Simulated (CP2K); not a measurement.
# PM6 run of SeF2 (SMILES F[Se]F)

Aim: the vertical electron affinity of SeF2 at PM6, from 2 runs. 

The results are computed with CP2K 2026.2.

4 further runs of the same task are left out: 1 that didn't finish, 3 set aside as unsound or not needed.

### 1 The structure to begin with

The species is SeF2 (3 atoms), meant as a singlet with charge 0. As SMILES, `F[Se]F`. Geometry: a GFN2-xTB relaxation, a rough one for these elements and not checked as a minimum.

Bond lengths: Se1–F2 1.794 Å, Se1–F3 1.792 Å. Angles: F2–Se1–F3 94.7°.

### 2 Energy and forces at PM6

run.inp

```
&GLOBAL
    PROJECT run
    RUN_TYPE ENERGY_FORCE
    PRINT_LEVEL MEDIUM
&END GLOBAL

&FORCE_EVAL
    METHOD QUICKSTEP
    &DFT
        CHARGE 0
        MULTIPLICITY 1
        &QS
            METHOD PM6
            EPS_DEFAULT 1.0E-10
            &SE
                &COULOMB
                    CUTOFF [angstrom] 50
                    RC_RANGE [angstrom] 0
                &END COULOMB
                &EXCHANGE
                    CUTOFF [angstrom] 50
                    RC_RANGE [angstrom] 0
                &END EXCHANGE
            &END SE
        &END QS
        ! no periodic images
        &POISSON
            PERIODIC NONE
            POISSON_SOLVER ANALYTIC
        &END POISSON
        &SCF
            SCF_GUESS ATOMIC
            EPS_SCF 1.0E-07
            MAX_SCF 50
            &OT ON
                MINIMIZER DIIS
                PRECONDITIONER FULL_ALL
            &END OT
            &OUTER_SCF
                EPS_SCF 1.0E-07
                MAX_SCF 10
            &END OUTER_SCF
        &END SCF
        &PRINT
            &MOMENTS
                PERIODIC F
                REFERENCE COM
                MAX_MOMENT 1
            &END MOMENTS
            &MO_CUBES
                NLUMO 5
                NHOMO -1
                WRITE_CUBE F
            &END MO_CUBES
            &HIRSHFELD OFF
            &END HIRSHFELD
        &END PRINT
    &END DFT
    ! structure
    &SUBSYS
        &CELL
            ABC [angstrom] 10.6 8 9.2
            PERIODIC NONE
        &END CELL
        &COORD
            Se     0.004560    -0.007890    -0.809500
            F      1.316670    -0.018700     0.413670
            F     -1.321230     0.026590     0.395840
        &END COORD
        &TOPOLOGY
            &CENTER_COORDINATES
            &END CENTER_COORDINATES
        &END TOPOLOGY
    &END SUBSYS
    &PRINT
        &FORCES ON
        &END FORCES
    &END PRINT
&END FORCE_EVAL
```

On the command line:

```console
$ OMP_NUM_THREADS=1 cp2k.psmp -i run.inp > run.out 2>&1
```

Log:

```text
CP2K| version string:                                       CP2K version 2026.2
[...]
 GLOBAL| Method name                                                        CP2K
[...]
 GLOBAL| Run type                                                   ENERGY_FORCE
[...]
                             - Atoms:                                          3
[...]
                             - Spherical basis functions:                     12
[...]
 Number of electrons:                                                         20
[...]
     1 OT DIIS     0.15E+00    0.0     0.34511544       -38.5503573333 -3.86E+01
[...]
    40 OT DIIS     0.15E+00    0.0     0.00000008       -39.8066287175 -3.62E-13
  *** SCF run converged in    40 steps ***
  Core-core repulsion energy [eV]:                            716.30601218835250
  Core Hamiltonian energy [eV]:                             -1787.78222261586666
  Two-electron integral energy [eV]:                          -23.43448728181479
  Electronic energy [eV]:                                   -1799.49946625677399
  Total energy [eV]:                                        -1083.19345406842149
  Atomic reference energy [eV]:                              1079.58250090200136
  Heat of formation [kcal/mol]:                               -83.27056481048604
[...]
 SE_DIPOLE| Moment [Debye]         -0.00927956       0.01724235       1.77025300
 SE_DIPOLE| Derivative [a.u.]       0.00000000       0.00000000       0.00000000
 *** WARNING in qs_scf_post_se.F:140 :: Printing of MO cube files not ***
 *** implemented for Semi-Empirical method.                           ***
 ENERGY| Total FORCE_EVAL ( QS ) energy [hartree]            -39.806628717540988
 FORCES| Atomic forces [hartree/bohr]
 FORCES|   Atom     x               y               z               |f|
 FORCES|      1  2.87703292E-04  4.38343599E-04  4.59408386E-02   4.59438306E-02
 FORCES|      2 -2.61541649E-02  2.24957437E-04 -2.33977787E-02   3.50934038E-02
 FORCES|      3  2.58664616E-02 -6.63301036E-04 -2.25430599E-02   3.43176828E-02
 FORCES| Sum    -2.22044605E-16  3.46944695E-18  2.22044605E-16
 FORCES| Total atomic force                                       3.14037657E-16
[...]
```

Wall time 1.2 s (1 thread of Intel Xeon 6975P-C (Granite Rapids), shared host); peak memory 0.19 GiB.

### 3 The doublet anion at the same level

calc.inp

```
&GLOBAL
  PROJECT_NAME calc
  RUN_TYPE ENERGY_FORCE
  PRINT_LEVEL MEDIUM
&END GLOBAL

&FORCE_EVAL
  METHOD QUICKSTEP
  &DFT
    CHARGE -1
    MULTIPLICITY 2
    UKS T
    &QS
      METHOD PM6
      EPS_DEFAULT 1.0E-10
      &SE
        &COULOMB
          CUTOFF [angstrom] 50
          RC_RANGE [angstrom] 0
        &END COULOMB
        &EXCHANGE
          CUTOFF [angstrom] 50
          RC_RANGE [angstrom] 0
        &END EXCHANGE
      &END SE
    &END QS
    &POISSON
      PERIODIC NONE
      POISSON_SOLVER ANALYTIC
    &END POISSON
    &SCF
      SCF_GUESS ATOMIC
      EPS_SCF 1.0E-07
      MAX_SCF 80
      ADDED_MOS 2
      &DIAGONALIZATION
        ALGORITHM STANDARD
      &END DIAGONALIZATION
      &MIXING
        METHOD DIRECT_P_MIXING
        ALPHA 0.4
      &END MIXING
    &END SCF
    # extra output
    &PRINT
      &MOMENTS
        PERIODIC F
        REFERENCE COM
        MAX_MOMENT 1
      &END MOMENTS
      &MO ON
        ENERGIES T
        OCCUPATION_NUMBERS T
        NDIGITS 6
        &EACH
          QS_SCF 0
        &END EACH
        ADD_LAST NUMERIC
      &END MO
      &HIRSHFELD OFF
      &END HIRSHFELD
    &END PRINT
  &END DFT
  &SUBSYS
    # box in angstrom
    &CELL
      ABC [angstrom] 10.6 8 9.2
      PERIODIC NONE
    &END CELL
    &COORD
      Se     0.004560    -0.007890    -0.809500
      F      1.316670    -0.018700     0.413670
      F     -1.321230     0.026590     0.395840
    &END COORD
    &TOPOLOGY
      &CENTER_COORDINATES
      &END CENTER_COORDINATES
    &END TOPOLOGY
  &END SUBSYS
  &PRINT
    &FORCES ON
    &END FORCES
  &END PRINT
&END FORCE_EVAL
```

On the command line:

```console
$ OMP_NUM_THREADS=1 cp2k.psmp -i calc.inp -o calc.out
```

Log:

```text
CP2K| version string:                                       CP2K version 2026.2
[...]
 GLOBAL| Method name                                                        CP2K
[...]
 GLOBAL| Run type                                                   ENERGY_FORCE
[...]
 *** WARNING in qs_environment.F:2210 :: More added MOs requested than     ***
 *** available. The full set of unoccupied MOs will be used. Use           ***
 *** 'ADDED_MOS -1' to always use all available MOs and to get rid of this ***
[...]
                             - Atoms:                                          3
[...]
                             - Spherical basis functions:                     12
[...]
 Number of electrons:                                                         11
[...]
     1 P_Mix/Diag. 0.40E+00    0.0     0.65396822       -38.5389727508 -3.85E+01
[...]
    33 DIIS/Diag.  0.23E-06    0.0     0.00000009       -39.8571237467 -9.45E-13
  *** SCF run converged in    33 steps ***
  Core-core repulsion energy [eV]:                            716.30601218835250
  Core Hamiltonian energy [eV]:                             -1847.27316639241189
  Two-electron integral energy [eV]:                           92.79932102921330
  Electronic energy [eV]:                                   -1800.87350587780543
  Total energy [eV]:                                        -1084.56749368945293
  Atomic reference energy [eV]:                              1079.58250090200136
  Heat of formation [kcal/mol]:                              -114.95667372469015
[...]
 SE_DIPOLE| Moment [Debye]          0.17793907       0.02513110       2.92215552
 SE_DIPOLE| Derivative [a.u.]       0.00000000       0.00000000       0.00000000
 ENERGY| Total FORCE_EVAL ( QS ) energy [hartree]            -39.857123746690327
 FORCES| Atomic forces [hartree/bohr]
 FORCES|   Atom     x               y               z               |f|
 FORCES|      1 -3.23766203E-03  3.22896624E-04  2.76796114E-02   2.78701921E-02
 FORCES|      2  1.80976646E-02 -4.30683583E-04 -1.23098025E-02   2.18916009E-02
 FORCES|      3 -1.48600026E-02  1.07786959E-04 -1.53698089E-02   2.13790159E-02
 FORCES| Sum    -1.11022302E-16  3.46944695E-18 -1.11022302E-16
 FORCES| Total atomic force                                       1.57047574E-16
[...]
```

It took 0.99 s on 1 thread of Intel Xeon 6975P-C (Granite Rapids), shared host; peak memory 0.18 GiB.

### 4 What came out

At PM6:

```
                                                quantity            value
                              singlet SeF2: total energy     -39.80663 Eh
                             singlet SeF2: dipole moment           1.77 D
 singlet SeF2: heat of formation at this unrelaxed shape   -83.3 kcal/mol
                  singlet SeF2: largest force on an atom       2.363 eV/Å
                             doublet anion: total energy     -39.85712 Eh
       doublet anion: HOMO energy (highest over α and β)         -1.45 eV
        doublet anion: LUMO energy (lowest over α and β)          4.36 eV
doublet anion: heat of formation at this unrelaxed shape  -115.0 kcal/mol
                 doublet anion: largest force on an atom       1.433 eV/Å
       vertical electron affinity (to the doublet anion)         1.374 eV
```

What this shows: At fixed nuclei the extra electron is bound by 1.37 eV (133 kJ/mol). The largest force (singlet SeF2) is 2.36 eV/Å: the shape isn't a stationary point for this species at this level. A minimal valence basis can't be trusted even for the sign of an electron affinity.
